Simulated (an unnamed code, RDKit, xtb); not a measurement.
# C6H10N+: which of the isomers drawn lies lowest?

A sample of isomers of C6H10N+ (charge +1) is drawn. Aim: find which of them has the lowest free energy at 298.15 K, then its properties. The sample is small against all isomers, and the most stable one of this formula need not be in it.

Plan: many cheap relaxations first (GFN2-xTB), then density-functional screening, relaxation at B3LYP/def2-SVP, vibrations (at GFN2-xTB) and a final energy. The numbers are computed, not measured.

## (1) Candidates

Isomers were taken from a list of plausible structures; this is a sample, not all of them. That gives 14 candidates.

| label | SMILES | spin |
| --- | --- | --- |
| c067 | C#CC[C@@H]1C[C@@H]1[NH3+] | singlet |
| c118 | C=C1C=[N+](C)CC1 | singlet |
| c195 | C=[N+](C)C=C1CC1 | singlet |
| c216 | C=C[C@H](C)C#[N+]C | singlet |
| c232 | CCCc1n[c+]1C | singlet |
| c284 | C#CC(C)=[N+](C)C | singlet |
| c388 | C#C[C@@H]1CC[NH2+]C1 | singlet |
| c397 | C=C(C)C[N+]#CC | singlet |
| c498 | C=CC[N+]1=CCC1 | singlet |
| c564 | CC#[N+]CC1CC1 | singlet |
| c588 | [NH3+][C@H]1[C@@H]2C=C[C@H]1C2 | singlet |
| c599 | C1=CC1[NH+]1CCC1 | singlet |
| c845 | C=C(C)CC#[N+]C | singlet |
| c887 | C=CC#CC[NH2+]C | singlet |

Candidates are built by distance geometry, with a force field where one applies, in up to four conformers (letters a to d).

## (2) Cheap relaxation of all starts

All 28 starts are relaxed the same way. One of them, c388a (taken from a list of plausible isomers, embedded by distance geometry and MMFF94), in full:

Contents of start.xyz:

```xyz
17
c388a
C      0.074197    -1.597549     2.643585
C     -0.281710    -1.217769     1.589309
C     -0.695989    -0.795680     0.243902
C      0.379567    -0.661222    -0.765203
C     -0.162228     0.161440    -1.820124
C     -1.359260     0.574107     0.279403
N     -1.118115     1.129892    -1.112358
H      0.421956    -1.911178     3.648591
H     -1.421629    -1.528104    -0.156543
H      0.842602    -1.571936    -1.139025
H      1.273067    -0.108186    -0.299710
H      0.575308     0.775780    -2.375926
H     -0.827901    -0.416590    -2.521339
H     -0.635736     2.096899    -0.974409
H     -1.941811     1.294504    -1.630476
H     -2.461082     0.551558     0.388951
H     -0.933117     1.219838     1.003671
```

Launch:

```
$ xtb start.xyz --gfn 2 --opt --chrg 1
```

Log (excerpt; [...] marks lines left out):

```text
* xtb version 6.7.1
[...]
          :  # basis functions                  38          :
[...]
          :  # electrons                        38          :
[...]
          :  Hamiltonian                  GFN2-xTB          :
[...]
          :  net charge                          1          :
          :  unpaired electrons                  0          :
[...]
   *** convergence criteria satisfied after 11 iterations ***
[...]
   *** GEOMETRY OPTIMIZATION CONVERGED AFTER 61 ITERATIONS ***
[...]
   *** convergence criteria satisfied after 3 iterations ***
[...]
         ::                     SUMMARY                     ::
         :::::::::::::::::::::::::::::::::::::::::::::::::::::
         :: total energy             -20.377337268376 Eh    ::
         :: gradient norm              0.000324865374 Eh/a0 ::
         :: HOMO-LUMO gap              6.866061687264 eV    ::
         ::.................................................::
         :: SCC energy               -20.742446880252 Eh    ::
         :: -> isotropic ES            0.099543434440 Eh    ::
         :: -> anisotropic ES         -0.013220286435 Eh    ::
         :: -> anisotropic XC          0.020087847045 Eh    ::
         :: -> dispersion             -0.010110756552 Eh    ::
         :: repulsion energy           0.365109611876 Eh    ::
         :: add. restraining           0.000000000000 Eh    ::
         :: total charge               1.000000000000 e     ::
         :::::::::::::::::::::::::::::::::::::::::::::::::::::
[...]
        19        2.0000           -0.5594329             -15.2229 (HOMO)
        20                         -0.3071098              -8.3569 (LUMO)
[...]
     #   Z          covCN         q      C6AA      α(0)
     1   6          1.909    -0.085    33.441     9.339
     2   6          1.975    -0.040    32.125     9.153
     3   6          3.880    -0.008    20.674     6.465
     4   6          3.825    -0.079    21.991     6.673
     5   6          3.764    -0.029    21.137     6.553
     6   6          3.783    -0.028    21.090     6.542
     7   7          3.553    -0.034    21.901     6.951
     8   1          0.928     0.115     1.654     2.011
     9   1          0.924     0.105     1.741     2.064
    10   1          0.925     0.087     1.910     2.161
    11   1          0.925     0.092     1.855     2.130
    12   1          0.925     0.100     1.786     2.090
    13   1          0.924     0.101     1.780     2.086
    14   1          0.859     0.255     0.863     1.455
[...]
     #   Z sym  total        # sym  WBO       # sym  WBO       # sym  WBO
 ---------------------------------------------------------------------------
     1   6      3.968 --     2      2.902     8      0.963
     2   6      3.978 --     1      2.902     3      1.035
     3   6      3.986 --     2      1.035     6      0.980     4      0.972
                             9      0.942
     4   6      3.979 --     5      1.001    10      0.974    11      0.973
                             3      0.972
     5   6      3.909 --     4      1.001    13      0.972    12      0.972
                             7      0.933
     6   6      3.910 --     3      0.980    17      0.967    16      0.967
                             7      0.936
     7   7      3.730 --     6      0.936     5      0.933    15      0.918
                            14      0.907
     8   1      0.986 --     1      0.963
[...]
molecular dipole:
                 x           y           z       tot (Debye)
 q only:       -1.367       1.143      -0.986
   full:       -1.408       1.483      -0.965       5.748
molecular quadrupole (traceless):
[...]
          | TOTAL ENERGY              -20.377337268376 Eh   |
          | GRADIENT NORM               0.000324865374 Eh/α |
          | HOMO-LUMO GAP               6.866061687264 eV   |
           -------------------------------------------------
[...]
```

## (3) Distinct minima at GFN2-xTB

28 of the 28 relaxations converged; 1 ended on a minimum already found. 27 distinct structures remain, the lowest 22 here:

| label | start | SMILES after | spin | energy (kcal/mol) |
| --- | --- | --- | --- | --- |
| c118a | drawn | C=C1C=[N+](C)CC1 | singlet | 0.0 |
| c564a | drawn | CC#[N+]CC1CC1 | singlet | 28.9 |
| c564b | drawn | CC#[N+]CC1CC1 | singlet | 30.6 |
| c397a | drawn | C=C(C)C[N+]#CC | singlet | 30.8 |
| c284a | drawn | C#CC(C)=[N+](C)C | singlet | 30.9 |
| c397b | drawn | C=C(C)C[N+]#CC | singlet | 31.2 |
| c845a | drawn | C=C(C)CC#[N+]C | singlet | 31.7 |
| c845b | drawn | C=C(C)CC#[N+]C | singlet | 32.8 |
| c498a | drawn | C=CC[N+]1=CCC1 | singlet | 33.6 |
| c498c | drawn | C=CC[N+]1=CCC1 | singlet | 33.8 |
| c498b | drawn | C=CC[N+]1=CCC1 | singlet | 33.8 |
| c498d | drawn | C=CC[N+]1=CCC1 | singlet | 34.1 |
| c216a | drawn | C=C[C@H](C)C#[N+]C | singlet | 35.9 |
| c388a | drawn | C#C[C@@H]1CC[NH2+]C1 | singlet | 36.6 |
| c216b | drawn | C=C[C@H](C)C#[N+]C | singlet | 36.9 |
| c216c | drawn | C=C[C@H](C)C#[N+]C | singlet | 36.9 |
| c195a | drawn | C=[N+](C)C=C1CC1 | singlet | 37.6 |
| c195b | drawn | C=[N+](C)C=C1CC1 | singlet | 38.3 |
| c588a | drawn | [NH3+][C@H]1[C@@H]2C=C[C@H]1C2 | singlet | 45.6 |
| c067b | drawn | C#CC[C@@H]1C[C@@H]1[NH3+] | singlet | 59.7 |
| c887a | drawn | C=CC#CC[NH2+]C | singlet | 60.2 |
| c887b | drawn | C=CC#CC[NH2+]C | singlet | 60.4 |

## (4) Single points on the low minima

A choice of the minima (the low ones first, few conformers of a pattern, up to a cap) and the lowest that fell apart get a single point at r2SCAN-D4/def2-SVP on the tight-binding geometry, and one at HF/STO-3G for comparison. The lowest singlets are also tried as triplets at the same geometry (label ending in t). The first, c118a:

Contents of input.yaml:

```yaml
crystal:
  periodic: [false, false, false]
  atoms:
    - {symbol: C, position_ang: [1.366708, 0.247187, 2.196839]}
    - {symbol: C, position_ang: [0.914520, 0.635130, 0.999939]}
    - {symbol: C, position_ang: [-0.237613, 0.100957, 0.335746]}
    - {symbol: C, position_ang: [-1.498493, 0.362614, -1.727841]}
    - {symbol: C, position_ang: [0.537922, 1.674395, -1.124958]}
    - {symbol: C, position_ang: [1.484330, 1.691411, 0.083604]}
    - {symbol: N, position_ang: [-0.445667, 0.654059, -0.807557]}
    - {symbol: H, position_ang: [0.874080, -0.525298, 2.762579]}
    - {symbol: H, position_ang: [2.242084, 0.691403, 2.638535]}
    - {symbol: H, position_ang: [-0.872883, -0.678476, 0.727587]}
    - {symbol: H, position_ang: [-2.095304, 1.259183, -1.908474]}
    - {symbol: H, position_ang: [-2.143231, -0.424020, -1.341526]}
    - {symbol: H, position_ang: [-1.080322, 0.045499, -2.685551]}
    - {symbol: H, position_ang: [1.045375, 1.412833, -2.057306]}
    - {symbol: H, position_ang: [0.032192, 2.631067, -1.280791]}
    - {symbol: H, position_ang: [2.509362, 1.450232, -0.197248]}
    - {symbol: H, position_ang: [1.501021, 2.663620, 0.575563]}
basis:
  gaussian:
    orbitals: def2-SVP
hamiltonian:
  xc: {name: r2SCAN}
  dispersion: d4
scf:
  lower_state_search: "off"
total_charge: 1
```

Launch:

```
$ dft run input.yaml --threads 4 --pin off --max-ram 7830MiB --events-out events.jsonl --progress --plain --runs-dir runs
```

Log (excerpt; [...] marks lines left out):

```text
Warning: RAYON_NUM_THREADS=4 ignored (pool sized by the plan → 4); use --threads N
Functional definition: r2SCAN
  name "r2SCAN"
[...]
1700 factors; their error is unknown
[...]
mean field -7857.55395500 eV, -288.7597818047 hartree, gradient 4.6e-6 eV, S^2 0.000000; 0 other end points of the search recorded, 0 dependent functions left out
reference -7857.55396576 eV, -288.7597822003 hartree; 26, 26 occupied and 122, 122 virtual orbitals, 1700 factors
Total energy: -7857.64743245 eV, -288.7632170376 hartree
Checks for a lower state left out: stability, starts, cluster_reference, orbital_swaps, neighbouring_geometries, increment
```

Run time: 1.8 s. Hardware: 4 threads of Arm Neoverse V1, shared host; peak memory 0.2 GiB.

Relative energies in kcal/mol, each column from its lowest structure that stays in one piece:

| label | SMILES | spin | GFN2-xTB | HF/STO-3G | r2SCAN-D4/def2-SVP |
| --- | --- | --- | --- | --- | --- |
| c118a | C=C1C=[N+](C)CC1 | singlet | 0.0 | 0.0 | 0.0 |
| c397a | C=C(C)C[N+]#CC | singlet | 30.8 | 49.3 | 29.2 |
| c564a | CC#[N+]CC1CC1 | singlet | 28.9 | 44.9 | 31.7 |
| c564b | CC#[N+]CC1CC1 | singlet | 30.6 | 48.1 | 34.1 |
| c118at | C=C1C=[N+](C)CC1 | triplet | – | – | 60.3 |
| c397at | C=C(C)C[N+]#CC | triplet | – | – | 120.1 |
| c564at | CC#[N+]CC1CC1 | triplet | – | – | 165.1 |

## (5) Third filter: density-functional geometries

3 candidates are relaxed at B3LYP/def2-SVP (chosen among the lowest in one piece). The first, c118a:

Edit input.yaml of step 4 so:

```diff
@@ -23,7 +23,8 @@
     orbitals: def2-SVP
-hamiltonian:
-  xc: {name: r2SCAN}
-  dispersion: d4
+relax:
+  f_tol: 0.006
 scf:
   lower_state_search: "off"
+hamiltonian:
+  xc: {name: B3LYP}
 total_charge: 1
```

Launch:

```
$ dft run input.yaml --threads 4 --pin off --max-ram 7830MiB --events-out events.jsonl --progress --plain --runs-dir runs
```

Log (excerpt; [...] marks lines left out):

```text
Warning: RAYON_NUM_THREADS=4 ignored (pool sized by the plan → 4); use --threads N
[...]
Functional definition: B3LYP
  name "B3LYP"
[...]
1720 factors; integrals over basis functions are off by at most 2.8e-4 eV
[...]
mean field -7862.50064549 eV, -288.9415693272 hartree, gradient 1.4e-6 eV, S^2 0.000000; 0 other end points of the search recorded, 0 dependent functions left out
[...]
reference -7862.50094670 eV, -288.9415803968 hartree; 26, 26 occupied and 122, 122 virtual orbitals, 1720 factors
relax step   1: F+E_penalty+E_count = -7862.50064549 eV  Δ(F+E_penalty+E_count) = +0.000e0 eV  max|allowed force component| = 7.112e-1 eV/Å  Δτ_max = 0.0000 Å  (17 SCF iters, accepted)
[...]
relax step   7: F+E_penalty+E_count = -7862.58344362 eV  Δ(F+E_penalty+E_count) = -3.430e-6 eV  max|allowed force component| = 6.041e-3 eV/Å  Δτ_max = 0.0017 Å  (13 SCF iters, accepted)
[...]
Atom 8 at     2.244909     0.663056     2.690278 Å, force    -0.000188     0.000177     0.000091 eV/Å
Atom 9 at    -0.879871    -0.685038     0.724517 Å, force     0.000133     0.000072     0.000046 eV/Å
Atom 10 at    -2.130917     1.249304    -1.909878 Å, force     0.000227     0.000181    -0.000172 eV/Å
Atom 11 at    -2.160244    -0.448173    -1.319870 Å, force     0.000010    -0.000044     0.000193 eV/Å
Atom 12 at    -1.103009     0.015357    -2.697469 Å, force    -0.000034     0.000215    -0.000108 eV/Å
Atom 13 at     1.054450     1.426379    -2.083614 Å, force    -0.000317    -0.000119    -0.000497 eV/Å
Atom 14 at     0.032144     2.654326    -1.300692 Å, force    -0.000073     0.000202    -0.000162 eV/Å
Atom 15 at     2.543975     1.475234    -0.206401 Å, force    -0.000086     0.000079    -0.000262 eV/Å
Atom 16 at     1.526614     2.697850     0.572725 Å, force    -0.000143    -0.000468     0.000501 eV/Å
Dipole moment:    -0.236391    -0.128699    -0.106754 e Å
Checks for a lower state left out: stability, starts, cluster_reference, orbital_swaps, neighbouring_geometries, increment
```

Run time: 19 s. Hardware: 4 threads of Arm Neoverse V1, shared host; peak memory 0.39 GiB.

Energy change by step (eV): 0.0000, -0.0705, -0.0821, -0.0822, -0.0807, -0.0828, -0.0828, -0.0828.

After the run. Some bond lengths: C1–C2 1.347 Å, C2–C3 1.443 Å, C2–C6 1.523 Å, C5–C6 1.545 Å, C3–N7 1.299 Å, C4–N7 1.459 Å, C5–N7 1.487 Å, C1–H8 1.093 Å, C1–H9 1.093 Å, C3–H10 1.094 Å, C4–H11 1.101 Å, C4–H12 1.097 Å, C4–H13 1.101 Å, C5–H14 1.101 Å, C5–H15 1.101 Å, C6–H16 1.100 Å. Some angles: C1–C2–C3 123.4°, C1–C2–C6 129.9°, C3–C2–C6 106.7°, C2–C3–N7 112.5°, C2–C6–C5 104.1°, C6–C5–N7 104.2°, C3–N7–C4 126.6°, C3–N7–C5 112.4°, C4–N7–C5 121.0°, C2–C1–H8 121.3°.

## (6) After refinement

| label | spin | r2SCAN-D4/def2-SVP (kcal/mol) | B3LYP/def2-SVP, relaxed (kcal/mol) | time |
| --- | --- | --- | --- | --- |
| c118a | singlet | 0.0 | 0.0 | 19 s |
| c397a | singlet | 29.2 | 23.9 | 31 s |
| c564a | singlet | 31.7 | 29.7 | 24 s |

c118a: Some bond lengths: C1–C2 1.347 Å, C2–C3 1.443 Å, C2–C6 1.523 Å, C5–C6 1.545 Å, C3–N7 1.299 Å, C4–N7 1.459 Å, C5–N7 1.487 Å, C1–H8 1.093 Å, C1–H9 1.093 Å, C3–H10 1.094 Å, C4–H11 1.101 Å, C4–H12 1.097 Å, C4–H13 1.101 Å, C5–H14 1.101 Å, C5–H15 1.101 Å, C6–H16 1.100 Å. Some angles: C1–C2–C3 123.4°, C1–C2–C6 129.9°, C3–C2–C6 106.7°, C2–C3–N7 112.5°, C2–C6–C5 104.1°, C6–C5–N7 104.2°, C3–N7–C4 126.6°, C3–N7–C5 112.4°, C4–N7–C5 121.0°, C2–C1–H8 121.3°.

c397a: Bond lengths: C1–C2 1.339 Å, C2–C3 1.505 Å, C2–C4 1.519 Å, C5–C6 1.446 Å, C4–N7 1.451 Å, C5–N7 1.150 Å, C1–H8 1.093 Å, C1–H9 1.094 Å, C3–H10 1.104 Å, C3–H11 1.098 Å, C3–H12 1.104 Å, C4–H13 1.103 Å, C4–H14 1.100 Å, C6–H15 1.102 Å, C6–H16 1.102 Å, C6–H17 1.102 Å. Some angles: C1–C2–C3 124.7°, C1–C2–C4 118.8°, C3–C2–C4 116.5°, C2–C4–N7 111.8°, C6–C5–N7 179.7°, C4–N7–C5 177.8°, C2–C1–H8 120.9°, C2–C1–H9 122.3°, C2–C3–H10 112.1°, C2–C3–H11 111.0°.

c564a: Some bond lengths: C1–C2 1.446 Å, C3–C4 1.511 Å, C4–C5 1.512 Å, C4–C6 1.512 Å, C5–C6 1.501 Å, C2–N7 1.150 Å, C3–N7 1.451 Å, C1–H8 1.102 Å, C1–H9 1.102 Å, C1–H10 1.102 Å, C3–H11 1.102 Å, C3–H12 1.102 Å, C4–H13 1.095 Å, C5–H14 1.093 Å, C5–H15 1.094 Å, C6–H16 1.095 Å. Some angles: C1–C2–N7 179.7°, C3–C4–C5 118.1°, C3–C4–C6 120.4°, C5–C4–C6 59.5°, C4–C3–N7 111.7°, C4–C5–C6 60.2°, C4–C6–C5 60.3°, C2–N7–C3 177.3°, C2–C1–H8 109.4°, C2–C1–H9 109.5°.

## (7) Harmonic analysis of the finalists

The lowest few in one piece go on as finalists. In this search the thermal terms come from GFN2-xTB at its own nearest minimum. The first, c118a:

Contents of start.xyz:

```xyz
17
c118a
C      1.360641     0.230302     2.214633
C      0.935410     0.646767     1.005861
C     -0.225041     0.103771     0.342229
C     -1.527480     0.345055    -1.736807
C      0.562555     1.703131    -1.138108
C      1.509485     1.713271     0.082315
N     -0.443338     0.657781    -0.811901
H      0.833798    -0.556576     2.761324
H      2.244909     0.663056     2.690278
H     -0.879871    -0.685038     0.724517
H     -2.130917     1.249304    -1.909878
H     -2.160244    -0.448173    -1.319870
H     -1.103009     0.015357    -2.697469
H      1.054450     1.426379    -2.083614
H      0.032144     2.654326    -1.300692
H      2.543975     1.475234    -0.206401
H      1.526614     2.697850     0.572725
```

Launch:

```
$ xtb start.xyz --gfn 2 --ohess tight --chrg 1
```

Log (excerpt; [...] marks lines left out):

```text
* xtb version 6.7.1
[...]
          :  # basis functions                  38          :
[...]
          :  # electrons                        38          :
[...]
          :  Hamiltonian                  GFN2-xTB          :
[...]
          :  net charge                          1          :
          :  unpaired electrons                  0          :
[...]
   *** convergence criteria satisfied after 12 iterations ***
[...]
   *** GEOMETRY OPTIMIZATION CONVERGED AFTER 7 ITERATIONS ***
[...]
   *** convergence criteria satisfied after 3 iterations ***
[...]
         ::                     SUMMARY                     ::
         :::::::::::::::::::::::::::::::::::::::::::::::::::::
         :: total energy             -20.435655791008 Eh    ::
         :: gradient norm              0.000141060557 Eh/a0 ::
         :: HOMO-LUMO gap              2.608158953303 eV    ::
         ::.................................................::
         :: SCC energy               -20.770995046273 Eh    ::
         :: -> isotropic ES            0.087083933311 Eh    ::
         :: -> anisotropic ES         -0.013848404216 Eh    ::
         :: -> anisotropic XC          0.017708991935 Eh    ::
         :: -> dispersion             -0.009722076790 Eh    ::
         :: repulsion energy           0.335339255265 Eh    ::
         :: add. restraining           0.000000000000 Eh    ::
         :: total charge               1.000000000000 e     ::
         :::::::::::::::::::::::::::::::::::::::::::::::::::::
[...]
        19        2.0000           -0.5768958             -15.6981 (HOMO)
        20                         -0.4810477             -13.0900 (LUMO)
[...]
molecular dipole:
                 x           y           z       tot (Debye)
 q only:        0.088       1.398      -0.568
   full:       -0.030       1.316      -0.594       3.670
molecular quadrupole (traceless):
[...]
          | TOTAL ENERGY              -20.435655791009 Eh   |
          | TOTAL ENTHALPY            -20.281078366665 Eh   |
          | TOTAL FREE ENERGY         -20.320389995983 Eh   |
          | GRADIENT NORM               0.000141109149 Eh/α |
[...]
```

## (8) Zero-point energy and free-energy terms

As xtb prints them, at 298.15 K, with its own treatment of low modes:

| label | SMILES | spin | lowest mode (cm⁻¹) | zero-point (kcal/mol) | G − E (kcal/mol) |
| --- | --- | --- | --- | --- | --- |
| c118a | C=C1C=[N+](C)CC1 | singlet | 99 | 91.9 | 72.3 |
| c397a | C=C(C)C[N+]#CC | singlet | 18 | 88.9 | 67.5 |
| c564a | CC#[N+]CC1CC1 | singlet | 15i | 90.2 | 69.3 |

c564a keeps an imaginary mode, a small one that points to a nearly free motion; the harmonic terms are rough for it.

## (9) Last filter: a higher level

Each finalist gets a single point at CCSD(T)/def2-SVP + MP2/def2-TZVPP - MP2/def2-SVP.

c118a, CCSD(T)/def2-SVP:

Contents of input.yaml:

```yaml
crystal:
  periodic: [false, false, false]
  atoms:
    - {symbol: C, position_ang: [1.360641, 0.230302, 2.214633]}
    - {symbol: C, position_ang: [0.935410, 0.646767, 1.005861]}
    - {symbol: C, position_ang: [-0.225041, 0.103771, 0.342229]}
    - {symbol: C, position_ang: [-1.527480, 0.345055, -1.736807]}
    - {symbol: C, position_ang: [0.562555, 1.703131, -1.138108]}
    - {symbol: C, position_ang: [1.509485, 1.713271, 0.082315]}
    - {symbol: N, position_ang: [-0.443338, 0.657781, -0.811901]}
    - {symbol: H, position_ang: [0.833798, -0.556576, 2.761324]}
    - {symbol: H, position_ang: [2.244909, 0.663056, 2.690278]}
    - {symbol: H, position_ang: [-0.879871, -0.685038, 0.724517]}
    - {symbol: H, position_ang: [-2.130917, 1.249304, -1.909878]}
    - {symbol: H, position_ang: [-2.160244, -0.448173, -1.319870]}
    - {symbol: H, position_ang: [-1.103009, 0.015357, -2.697469]}
    - {symbol: H, position_ang: [1.054450, 1.426379, -2.083614]}
    - {symbol: H, position_ang: [0.032144, 2.654326, -1.300692]}
    - {symbol: H, position_ang: [2.543975, 1.475234, -0.206401]}
    - {symbol: H, position_ang: [1.526614, 2.697850, 0.572725]}
basis:
  gaussian:
    orbitals: def2-SVP
total_charge: 1
correlation:
  method: ccsd_t
  frozen_orbitals: {C: 1, H: 0, "N": 1}
```

Launch:

```
$ dft run input.yaml --threads 4 --pin off --max-ram 7830MiB --events-out events.jsonl --progress --plain --runs-dir runs
```

Log (excerpt; [...] marks lines left out):

```text
Warning: RAYON_NUM_THREADS=4 ignored (pool sized by the plan → 4); use --threads N
Functional definition: HF
  name "HF"
[...]
1540 factors; integrals over basis functions are off by at most 1.5e-3 eV
[...]
mean field -7810.69320365 eV, -287.0376809560 hartree, gradient 1.3e-6 eV, S^2 0.000000; 0 other end points of the search recorded, 0 dependent functions left out; unrestricted orbitals would lower it
7 core orbitals not correlated: weight in the atoms' cores, before any rotation towards them, 1.000 or more for the frozen orbitals, at most 0.000 for the correlated occupied ones
reference -7810.69320365 eV, -287.0376809560 hartree; 19, 19 occupied and 122, 122 virtual orbitals, 1540 factors
second order -26.19096675 eV of doubles, -0.00000000 eV of singles
cycle   1  -27.11181016 eV  change   -9.2e-1 eV  update   1.2e-1
[...]
cycle  10  -28.06917493 eV  change    2.4e-5 eV  update   3.0e-5
perturbative correction -1.05943117 eV, -0.0389333775 hartree
Total energy: -7839.82180975 eV, -288.1081374862 hartree
```

It took 39 s on 4 threads of Arm Neoverse V1, shared host; peak memory 1.4 GiB.

[end of part 1 of 2]
